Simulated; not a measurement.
# Sn2Ge3Te5: the cost of one run

Computed with an electronic-structure code (DFT PBE, scalar-relativistic, plane waves, PAW, unless a step's input says otherwise).

2 further runs of the same task are left out: 1 that didn't finish, 1 set aside as unsound or not needed. Runs told in other sessions of the task aren't counted.

## (1) Starting point

It takes space group I4/mmm (No. 139, tetragonal). The conventional cell has a = 4.329 Å, b = 4.329 Å, c = 30.611 Å, α = 90.00°, β = 90.00°, γ = 90.00°. Around Sn (site symmetry 4mm) lie 6 Te at 3.06 Å. Ge (site symmetry 4mm) is surrounded by 6 Te at 3.06 Å. Ge (site symmetry 4/mmm) has 6 Te at 3.06 Å in its first shell of neighbours. Around Te (site symmetry 4mm) lie 5 Ge at 3.06 Å and 1 Sn at 3.06 Å. Around Te (site symmetry 4mm) lie 4 Sn at 3.06 Å and 2 Ge at 3.06 Å. Around Te (site symmetry 4/mmm) lie 4 Ge at 3.06 Å and 2 Sn at 3.06 Å.

Structure file:

```cif
data_structure
_symmetry_space_group_name_H-M 'I4/mmm'
_symmetry_Int_Tables_number 139
_cell_length_a 4.3290
_cell_length_b 4.3290
_cell_length_c 30.6109
_cell_angle_alpha 90.000
_cell_angle_beta 90.000
_cell_angle_gamma 90.000
_cell_volume 573.66
loop_
_atom_site_label
_atom_site_type_symbol
_atom_site_symmetry_multiplicity
_atom_site_Wyckoff_symbol
_atom_site_fract_x
_atom_site_fract_y
_atom_site_fract_z
_atom_site_occupancy
Sn1 Sn 4 e 0.50000 0.50000 0.10000 1
Ge1 Ge 4 e 0.50000 0.50000 0.30000 1
Ge2 Ge 2 a 0.00000 0.00000 0.00000 1
Te1 Te 4 e 0.50000 0.50000 0.20000 1
Te2 Te 4 e 0.00000 0.00000 0.10000 1
Te3 Te 2 b 0.50000 0.50000 0.00000 1
```

The start is an ordering of an alloy on its end members' structure types: elements ordered on the sites of the SnTe type, Ge/Sn on Sn (I4/mmm, No. 139).

## (2) The guess as it stands, on a coarse mesh

File input.yaml:

```yaml
crystal:
  lattice:
    - [-2.16451666, 2.16451666, 15.30544409]
    - [2.16451666, -2.16451666, 15.30544409]
    - [2.16451666, 2.16451666, -15.30544409]
  atoms:
    - { symbol: Sn, position: [0.6, 0.6, 0.0] }
    - { symbol: Sn, position: [0.4, 0.4, 0.0] }
    - { symbol: Ge, position: [0.8, 0.8, 0.0] }
    - { symbol: Ge, position: [0.2, 0.2, 0.0] }
    - { symbol: Ge, position: [0.0, 0.0, 0.0] }
    - { symbol: Te, position: [0.7, 0.7, 0.0] }
    - { symbol: Te, position: [0.1, 0.1, 0.0] }
    - { symbol: Te, position: [0.5, 0.5, 0.0] }
    - { symbol: Te, position: [0.9, 0.9, 0.0] }
    - { symbol: Te, position: [0.3, 0.3, 0.0] }
basis:
  ecutwfc: 420
kpoints:
  mp_grid: { grid: [6, 6, 6] }
hamiltonian:
  xc: pbe
scf:
  occupations: { method: gaussian, width: 0.1 }
  lower_state_search: "off"
output:
  forces: true
  stress: true
  eigenvalues: true
```

Launch:

```bash
dft run input.yaml --threads 4 --pin off --max-ram 8192MiB --backend cpu --events-out ev --progress --plain --runs-dir out
```

Q: Estimate wall time and peak memory on 4 threads of Arm Neoverse V2, shared host.

About 9.7 s, with a peak of 1.2 GiB.
